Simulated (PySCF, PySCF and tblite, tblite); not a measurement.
**C4H5NO3: a path driven as rotation about a bond, and NMR exchange**

How fast is rotation about a bond in C4H5NO3 (`O=CN/C=C/OC=O`), and when do the exchanging lines merge?

Programs: PySCF 2.14.0 with density-fitted response routines of our own, and tblite 0.8.0. All values are computed, except where a source is named. Atoms count from 0 throughout.

## 1. The starting structure

13 atoms, charge 0, multiplicity 1; geometry from: force field or distance geometry start.

Bonds of the start (Å): C1–H8 1.09, C1–N2 1.38, C3–C4 1.33, C3–H10 1.10, C4–H11 1.08, C4–O5 1.39, C6–H12 1.10, C6–O7 1.22, N2–C3 1.36, N2–H9 1.02, O0–C1 1.23, O5–C6 1.37.

## 2. GFN2-xTB relaxation, start minimum

The job: settings as JSON, then the geometry in Å.

```
{"job": {"xc": "GFN2-xTB", "basis": "xTB", "kind": "relax"}, "charge": 0, "multiplicity": 1}
O     -2.999000    -1.679800     0.203000
C     -2.844400    -0.471000     0.038600
N     -1.624300     0.181100    -0.023500
C     -0.422700    -0.442900     0.058700
C      0.736900     0.204500    -0.000600
O      1.954200    -0.465500     0.088200
C      3.075900     0.321200    -0.005000
O      3.139800     1.532900    -0.154700
H     -3.681000     0.221800    -0.049800
H     -1.655000     1.188300    -0.154000
H     -0.451400    -1.531700     0.206400
H      0.813000     1.273500    -0.145500
H      3.953700    -0.331800     0.102000
```

Launch:

```
$ OMP_NUM_THREADS=1 python ens_run.py task.json out
```

One launch serves the whole session.

Standard output:

```text
step      E/eV     max force
  0    -713.00032    2.469
  1    -713.08209    2.582
  2    -713.14412    0.654
  3    -713.15154    0.212
  4    -713.15388    0.114
  5    -713.15635    0.121
  6    -713.15738    0.116
  7    -713.15814    0.086
  8    -713.15894    0.114
  9    -713.15970    0.126
 10    -713.16025    0.066
 11    -713.16055    0.044
 12    -713.16071    0.042
 13    -713.16087    0.035
 14    -713.16103    0.040
 15    -713.16117    0.033
 16    -713.16131    0.032
 17    -713.16146    0.035
 18    -713.16165    0.050
 19    -713.16191    0.064
 20    -713.16223    0.064
 21    -713.16255    0.045
 22    -713.16280    0.038
 23    -713.16299    0.035
 24    -713.16313    0.031
 25    -713.16323    0.030
 26    -713.16331    0.026
 27    -713.16339    0.025
 28    -713.16348    0.028
 29    -713.16356    0.027
 30    -713.16362    0.021
 31    -713.16366    0.018
 32    -713.16371    0.024
 33    -713.16376    0.022
 34    -713.16379    0.012
 35    -713.16380    0.009
 36    -713.16381    0.006
 37    -713.16382    0.008
 38    -713.16382    0.008
 39    -713.16383    0.006
 40    -713.16383    0.005
 41    -713.16383    0.004
 42    -713.16383    0.003
 43    -713.16383    0.001
```

Gain 0.164 eV; displacement 0.06 Å root mean square.

## 3. Relaxed scan, rotation

The job: settings as JSON, then the geometry in Å.

```
{"job": {"xc": "GFN2-xTB", "basis": "xTB", "coordinate": [["t", [4, 3, 2, 1], 0.25], ["t", [4, 3, 2, 9], 0.25], ["t", [10, 3, 2, 1], 0.25], ["t", [10, 3, 2, 9], 0.25]], "kind": "drive"}, "charge": 0, "multiplicity": 1}
O     -2.904935    -1.688137     0.201742
C     -2.819945    -0.500360     0.049337
N     -1.652477     0.198292    -0.029224
C     -0.413329    -0.410306     0.061689
C      0.735917     0.253968    -0.012510
O      1.937281    -0.419182     0.085797
C      3.058445     0.288648     0.005228
O      3.149962     1.470902    -0.146407
H     -3.696460     0.164500    -0.045048
H     -1.674624     1.199537    -0.158751
H     -0.453818    -1.480535     0.199474
H      0.818547     1.324601    -0.149842
H      3.911047    -0.401442     0.102239
```

Standard output:

```text
point  coordinate     E/eV
  0    -75.400     -713.13723
  1    -60.700     -713.07265
  2    -45.900     -712.97896
  3    -30.700     -712.89153
  4    -15.400     -712.82637
  5      0.100     -712.81464
  6     15.400     -712.84401
  7     30.600     -712.90850
  8     45.500     -712.97219
  9     60.400     -713.02753
 10     75.200     -713.05986
 11     90.000     -713.07321
```

The highest point is number 5, 7.4 kcal/mol above the first.

## 4. Nudged elastic band, leg 1

The job, as its differences from that of step 3:

```diff
@@ -1,2 +1,2 @@
-{"job": {"xc": "GFN2-xTB", "basis": "xTB", "coordinate": [["t", [4, 3, 2, 1], 0.25], ["t", [4, 3, 2, 9], 0.25], ["t", [10, 3, 2, 1], 0.25], ["t", [10, 3, 2, 9], 0.25]], "kind": "drive"}, "charge": 0, "multiplicity": 1}
+{"job": {"xc": "GFN2-xTB", "basis": "xTB", "kind": "neb"}, "charge": 0, "multiplicity": 1}
 O     -2.904935    -1.688137     0.201742
```

Standard output:

```text
image   E - E0 / eV
  0       0.0000
  1       0.0839
  2       0.2628
  3       0.3484
  4       0.2383
  5       0.1222
  6       0.0888
```

The highest point is number 3, 8.0 kcal/mol above the first.

## 5. Saddle search, leg 1

The job: settings as JSON, then the geometry in Å.

```
{"job": {"xc": "GFN2-xTB", "basis": "xTB", "kind": "saddle"}, "charge": 0, "multiplicity": 1}
O     -2.255676    -0.904384     1.447958
C     -2.529087    -0.213003     0.505648
N     -1.711173     0.043592    -0.542587
C     -0.407976    -0.502544    -0.636351
C      0.639376     0.112250    -0.106714
O      1.895168    -0.437437    -0.176710
C      2.922507     0.287884     0.270080
O      2.877513     1.401096     0.695184
H     -3.503491     0.297512     0.389177
H     -2.032145     0.629442    -1.298249
H     -0.311255    -1.467822    -1.117617
H      0.578620     1.070082     0.396325
H      3.837619    -0.316668     0.173856
```

Standard output:

```text
step      E/eV     max force
  0    -712.81545   0.0160
  1    -712.81434   0.0279
  2    -712.81439   0.0022
lowest wavenumbers (cm-1): -160.6 58.0 109.2 128.1 221.5 246.9
```

Point group C1; 1 imaginary mode, 161i cm⁻¹, carried by H10, H9, O0, C3. Steps downhill from it reached both ends.

## 6. Saddle search, other pyramid

The job: settings as JSON, then the geometry in Å.

```
{"job": {"xc": "GFN2-xTB", "basis": "xTB", "kind": "saddle"}, "charge": 0, "multiplicity": 1}
O     -1.618196     1.233466    -2.467541
C     -2.202105     0.883194    -1.479104
N     -1.711134     0.047707    -0.533120
C     -0.408748    -0.502330    -0.615731
C      0.645633     0.127977    -0.119075
O      1.898878    -0.428015    -0.188620
C      2.930276     0.285791     0.267047
O      2.891545     1.391302     0.712128
H     -3.226941     1.216026    -1.228858
H     -2.278786    -0.198288     0.263366
H     -0.318046    -1.485192    -1.061172
H      0.594114     1.101568     0.353867
H      3.842519    -0.320892     0.156796
```

Standard output:

```text
step      E/eV     max force
  0    -712.80836   0.3193
  1    -712.81202   0.2960
  2    -712.81335   0.0665
  3    -712.81043   0.7442
  4    -712.81374   0.1103
  5    -712.81415   0.1016
  6    -712.81439   0.0131
  7    -712.81439   0.0022
lowest wavenumbers (cm-1): -160.4 58.2 109.2 128.4 221.5 247.1
```

Point group C1; 1 imaginary mode, 160i cm⁻¹, carried by H10, H9, O0, C3. Steps downhill from it reached both ends.

## 7. Shieldings, start: BP86/pcSseg-1

The job: settings as JSON, then the geometry in Å.

```
{"job": {"kind": "nmr", "xc": "BP86", "basis": "pcSseg-1", "pop": false}, "charge": 0, "multiplicity": 1}
O     -2.904935    -1.688137     0.201742
C     -2.819945    -0.500360     0.049337
N     -1.652477     0.198292    -0.029224
C     -0.413329    -0.410306     0.061689
C      0.735917     0.253968    -0.012510
O      1.937281    -0.419182     0.085797
C      3.058445     0.288648     0.005228
O      3.149962     1.470902    -0.146407
H     -3.696460     0.164500    -0.045048
H     -1.674624     1.199537    -0.158751
H     -0.453818    -1.480535     0.199474
H      0.818547     1.324601    -0.149842
H      3.911047    -0.401442     0.102239
```

Standard output:

```text
coarse grid: 11768 points
cycle   1  E = -435.4217347894  dE =  1.535e+00  |g| = 1.252e+00  |ddm| = 3.400e+00
cycle   2  E = -432.8229251415  dE =  2.599e+00  |g| = 3.532e+00  |ddm| = 5.046e+00
cycle   3  E = -435.6228030962  dE = -2.800e+00  |g| = 6.484e-01  |ddm| = 4.694e+00
cycle   4  E = -435.6941619391  dE = -7.136e-02  |g| = 3.301e-01  |ddm| = 7.326e-01
cycle   5  E = -435.7138974794  dE = -1.974e-02  |g| = 6.683e-02  |ddm| = 2.142e-01
cycle   6  E = -435.7146556946  dE = -7.582e-04  |g| = 3.476e-02  |ddm| = 6.260e-02
cycle   7  E = -435.7148866493  dE = -2.310e-04  |g| = 1.538e-02  |ddm| = 3.612e-02
cycle   8  E = -435.7149329969  dE = -4.635e-05  |g| = 3.954e-03  |ddm| = 1.256e-02
cycle   9  E = -435.7149355946  dE = -2.598e-06  |g| = 2.728e-03  |ddm| = 4.580e-03
final grid: 116312 points
cycle  10  E = -435.8230793191  dE = -3.347e-05  |g| = 1.217e-02  |ddm| = 3.314e-02
cycle  11  E = -435.8229115305  dE =  1.678e-04  |g| = 3.097e-02  |ddm| = 2.840e-02
cycle  12  E = -435.8231029328  dE = -1.914e-04  |g| = 5.024e-03  |ddm| = 2.381e-02
cycle  13  E = -435.8231075771  dE = -4.644e-06  |g| = 7.153e-04  |ddm| = 3.365e-03
cycle  14  E = -435.8231076705  dE = -9.341e-08  |g| = 3.350e-04  |ddm| = 9.125e-04
cycle  15  E = -435.8231076943  dE = -2.381e-08  |g| = 1.316e-04  |ddm| = 3.907e-04
cycle  16  E = -435.8231077353  dE = -4.094e-08  |g| = 2.867e-05  |ddm| = 1.037e-04
cycle  17  E = -435.8231077354  dE = -1.155e-10  |g| = 1.854e-05  |ddm| = 3.527e-05
converged SCF energy = -435.8231077354

GIAO shielding tensors (ppm)
atom      isotropic    diamagn.    paramagn.     s11        s22        s33       span
  0 O     -104.248     401.637    -505.885   -427.597   -220.635    335.488    763.085
  1 C       29.551     241.608    -212.057    -63.745     65.823     86.576    150.321
  2 N      106.635     328.234    -221.599      7.658    144.265    167.982    160.325
  3 C       65.251     254.472    -189.221    -28.296     70.101    153.947    182.243
  4 C       54.352     257.513    -203.161    -26.550     70.245    119.360    145.910
  5 O       79.667     398.194    -318.527    -80.101    104.807    214.296    294.397
  6 C       25.401     243.048    -217.648    -73.846     67.548     82.500    156.346
  7 O      -96.827     402.836    -499.663   -370.596   -215.647    295.762    666.358
  8 H       23.443      24.629      -1.186     19.427     23.376     27.527      8.100
  9 H       25.872      35.096      -9.224     22.311     27.189     28.116      5.805
 10 H       24.064      33.535      -9.471     20.742     23.015     28.437      7.695
 11 H       23.617      35.651     -12.034     20.004     21.567     29.279      9.275
 12 H       23.589      24.942      -1.353     18.893     23.877     27.996      9.104
```

Run time: 39 s. Hardware: 1 thread of Arm Neoverse N1, shared host; peak memory 0.64 GiB.

In short: HOMO -5.88 eV, LUMO -2.02 eV; dipole 1.80 D.

## 8. Shieldings, saddle of leg 1: BP86/pcSseg-1

The job: settings as JSON, then the geometry in Å.

```
{"job": {"kind": "nmr", "xc": "BP86", "basis": "pcSseg-1", "pop": false}, "charge": 0, "multiplicity": 1}
O     -2.286391    -0.934353     1.431894
C     -2.545989    -0.227843     0.496960
N     -1.711134     0.047707    -0.533120
C     -0.408748    -0.502330    -0.615731
C      0.645633     0.127977    -0.119075
O      1.898878    -0.428015    -0.188620
C      2.930276     0.285791     0.267047
O      2.891545     1.391302     0.712128
H     -3.519271     0.283190     0.373454
H     -2.013387     0.661090    -1.274429
H     -0.318046    -1.485192    -1.061172
H      0.594114     1.101568     0.353867
H      3.842519    -0.320892     0.156796
```

Standard output:

```text
coarse grid: 11768 points
cycle   1  E = -435.4069113573  dE =  1.529e+00  |g| = 1.258e+00  |ddm| = 3.381e+00
cycle   2  E = -432.2160813169  dE =  3.191e+00  |g| = 3.616e+00  |ddm| = 4.768e+00
cycle   3  E = -435.5474478643  dE = -3.331e+00  |g| = 8.299e-01  |ddm| = 4.538e+00
cycle   4  E = -435.6892259821  dE = -1.418e-01  |g| = 2.723e-01  |ddm| = 8.054e-01
cycle   5  E = -435.6972800328  dE = -8.054e-03  |g| = 1.649e-01  |ddm| = 2.516e-01
cycle   6  E = -435.7018213495  dE = -4.541e-03  |g| = 8.939e-02  |ddm| = 1.683e-01
cycle   7  E = -435.7034452246  dE = -1.624e-03  |g| = 2.258e-02  |ddm| = 6.945e-02
cycle   8  E = -435.7035267767  dE = -8.155e-05  |g| = 8.831e-03  |ddm| = 1.743e-02
cycle   9  E = -435.7035417704  dE = -1.499e-05  |g| = 2.898e-03  |ddm| = 7.878e-03
cycle  10  E = -435.7035434878  dE = -1.717e-06  |g| = 1.228e-03  |ddm| = 3.165e-03
final grid: 116312 points
cycle  11  E = -435.8117783228  dE = -2.709e-05  |g| = 1.283e-02  |ddm| = 3.289e-02
cycle  12  E = -435.8115986116  dE =  1.797e-04  |g| = 3.320e-02  |ddm| = 2.878e-02
cycle  13  E = -435.8118018154  dE = -2.032e-04  |g| = 4.899e-03  |ddm| = 2.501e-02
cycle  14  E = -435.8118067215  dE = -4.906e-06  |g| = 7.517e-04  |ddm| = 3.613e-03
cycle  15  E = -435.8118068292  dE = -1.077e-07  |g| = 3.042e-04  |ddm| = 7.876e-04
cycle  16  E = -435.8118068733  dE = -4.412e-08  |g| = 1.288e-04  |ddm| = 3.020e-04
cycle  17  E = -435.8118068768  dE = -3.488e-09  |g| = 3.619e-05  |ddm| = 1.075e-04
cycle  18  E = -435.8118068770  dE = -2.152e-10  |g| = 1.860e-05  |ddm| = 3.675e-05
converged SCF energy = -435.8118068770

GIAO shielding tensors (ppm)
atom      isotropic    diamagn.    paramagn.     s11        s22        s33       span
  0 O     -104.080     402.787    -506.867   -417.888   -212.915    318.564    736.452
  1 C       25.168     243.553    -218.386    -69.165     61.649     83.019    152.184
  2 N      128.552     328.959    -200.407     36.747    132.958    215.952    179.205
  3 C       61.595     254.949    -193.354    -27.910     90.228    122.468    150.377
  4 C       33.508     258.414    -224.906    -72.254     54.477    118.301    190.554
  5 O       66.148     398.759    -332.611    -95.912     80.355    214.001    309.913
  6 C       25.342     243.471    -218.129    -77.385     66.739     86.673    164.058
  7 O     -102.169     402.700    -504.869   -377.570   -226.531    297.595    675.164
  8 H       23.414      25.315      -1.901     20.076     22.856     27.309      7.233
  9 H       26.472      33.341      -6.869     22.097     26.448     30.871      8.774
 10 H       25.192      31.948      -6.755     21.852     25.942     27.783      5.931
 11 H       23.498      35.357     -11.859     20.618     21.002     28.873      8.255
 12 H       23.576      24.918      -1.342     19.011     23.782     27.937      8.927
```

It took 49 s on 1 thread of Arm Neoverse N1, shared host; peak memory 0.65 GiB.

This run: HOMO -6.12 eV, LUMO -2.13 eV; dipole 3.67 D.

Orbitals, density, ELF and potential are computed afterwards from the orbital file.

Frontier orbitals at BP86/pcSseg-1, with the share of their density that lies nearest to each atom:

```csv
orbital,energy (eV),lies on
HOMO,-6.12,O0 76 %; H8 12 %
LUMO,-2.13,C6 27 %; C3 19 %; O7 18 %
```

ELF in a plane through or near 7 of the atoms.

Values, 10 rows by 14 columns:
```
0.00 0.00 0.00 0.00 0.00 0.00 0.00 0.00 0.00 0.00 0.00 0.00 0.00 0.00
0.00 0.00 0.00 0.00 0.00 0.00 0.00 0.00 0.00 0.00 0.00 0.00 0.00 0.00
0.00 0.00 0.04 0.45 0.47 0.02 0.03 0.00 0.00 0.00 0.01 0.00 0.00 0.00
0.00 0.00 0.39 0.90 0.88 0.06 0.98 0.18 0.07 0.12 0.70 0.88 0.01 0.00
0.00 0.00 0.03 0.68 0.76 0.09 0.99 0.13 0.58 0.59 0.97 1.00 0.13 0.00
0.00 0.01 0.82 0.89 0.65 0.76 0.19 0.54 0.86 0.85 0.36 0.46 0.01 0.00
0.00 0.00 0.71 0.37 0.41 0.84 0.11 0.58 0.45 0.70 0.16 0.01 0.00 0.00
0.00 0.00 0.00 0.00 0.12 0.24 0.03 1.00 0.77 0.01 0.00 0.00 0.00 0.00
0.00 0.00 0.00 0.00 0.00 0.00 0.00 0.33 0.07 0.00 0.00 0.00 0.00 0.00
0.00 0.00 0.00 0.00 0.00 0.00 0.00 0.00 0.00 0.00 0.00 0.00 0.00 0.00
```
The map spans 12.8 Å across and 8.8 Å up, centred on the molecule. Atoms in the plane (x, y in Å): C3 (0.5, -0.7), C4 (-0.7, 0.0), C6 (-2.9, 0.2), O7 (-3.0, 1.3), H8 (3.5, 0.7), H10 (0.5, -1.8), H11 (-0.7, 1.0).

On the surface of density 0.002 e/bohr³ the electrostatic potential runs from -1.85 V near O0 to 2.16 V near H9.

## 9. Shieldings, end: BP86/pcSseg-1

The job: settings as JSON, then the geometry in Å.

```
{"job": {"kind": "nmr", "xc": "BP86", "basis": "pcSseg-1", "pop": false}, "charge": 0, "multiplicity": 1}
O     -1.776682     0.615307     1.501398
C     -2.348826     0.181248     0.539190
N     -1.768889    -0.301609    -0.592303
C     -0.403697    -0.384481    -0.849472
C      0.568001    -0.001549    -0.024266
O      1.878122    -0.155086    -0.440779
C      2.853239     0.225616     0.380325
O      2.737823     0.699867     1.468846
H     -3.451323     0.126629     0.470105
H     -2.374306    -0.635747    -1.326592
H     -0.154264    -0.802119    -1.814383
H      0.423053     0.424756     0.956808
H      3.815407     0.026817    -0.120979
```

Standard output:

```text
coarse grid: 11768 points
cycle   1  E = -435.4189950892  dE =  1.531e+00  |g| = 1.251e+00  |ddm| = 3.397e+00
cycle   2  E = -432.4402788583  dE =  2.979e+00  |g| = 3.691e+00  |ddm| = 5.141e+00
cycle   3  E = -435.6057810388  dE = -3.166e+00  |g| = 7.004e-01  |ddm| = 4.865e+00
cycle   4  E = -435.6908350326  dE = -8.505e-02  |g| = 3.443e-01  |ddm| = 7.510e-01
cycle   5  E = -435.7120934204  dE = -2.126e-02  |g| = 7.227e-02  |ddm| = 2.082e-01
cycle   6  E = -435.7127073985  dE = -6.140e-04  |g| = 5.395e-02  |ddm| = 7.768e-02
cycle   7  E = -435.7132869242  dE = -5.795e-04  |g| = 1.557e-02  |ddm| = 4.417e-02
cycle   8  E = -435.7133323649  dE = -4.544e-05  |g| = 3.980e-03  |ddm| = 1.219e-02
cycle   9  E = -435.7133347968  dE = -2.432e-06  |g| = 2.071e-03  |ddm| = 5.072e-03
final grid: 116312 points
cycle  10  E = -435.8214177967  dE = -2.330e-05  |g| = 1.393e-02  |ddm| = 3.250e-02
cycle  11  E = -435.8212048776  dE =  2.129e-04  |g| = 3.498e-02  |ddm| = 3.097e-02
cycle  12  E = -435.8214482346  dE = -2.434e-04  |g| = 5.266e-03  |ddm| = 2.587e-02
cycle  13  E = -435.8214538815  dE = -5.647e-06  |g| = 8.004e-04  |ddm| = 3.874e-03
cycle  14  E = -435.8214539938  dE = -1.122e-07  |g| = 4.036e-04  |ddm| = 9.195e-04
cycle  15  E = -435.8214540292  dE = -3.549e-08  |g| = 1.241e-04  |ddm| = 3.773e-04
cycle  16  E = -435.8214540327  dE = -3.436e-09  |g| = 3.758e-05  |ddm| = 1.218e-04
cycle  17  E = -435.8214540329  dE = -2.099e-10  |g| = 2.247e-05  |ddm| = 3.483e-05
converged SCF energy = -435.8214540329

GIAO shielding tensors (ppm)
atom      isotropic    diamagn.    paramagn.     s11        s22        s33       span
  0 O     -130.072     404.851    -534.924   -481.215   -220.347    311.345    792.560
  1 C       27.690     244.187    -216.497    -65.384     63.524     84.929    150.313
  2 N      110.618     329.317    -218.699     -6.227    153.979    184.102    190.329
  3 C       66.071     254.482    -188.411    -17.867     84.632    131.448    149.315
  4 C       44.980     259.226    -214.246    -43.280     52.728    125.492    168.772
  5 O       70.553     399.574    -329.021    -81.089     96.394    196.354    277.443
  6 C       26.407     243.520    -217.113    -74.056     66.858     86.419    160.474
  7 O     -103.056     402.675    -505.731   -380.673   -218.173    289.677    670.350
  8 H       23.238      25.034      -1.797     18.886     23.224     27.603      8.717
  9 H       26.092      31.847      -5.755     21.968     26.841     29.466      7.498
 10 H       25.489      32.086      -6.597     22.426     25.498     28.542      6.117
 11 H       21.864      35.206     -13.342     16.424     20.292     28.876     12.453
 12 H       23.629      24.970      -1.340     18.971     23.869     28.048      9.077
```

Run time: 40 s. Hardware: 1 thread of Arm Neoverse N1, shared host; peak memory 0.65 GiB.

This run: HOMO -5.79 eV, LUMO -1.91 eV; dipole 5.50 D.

[end of part 1 of 2]
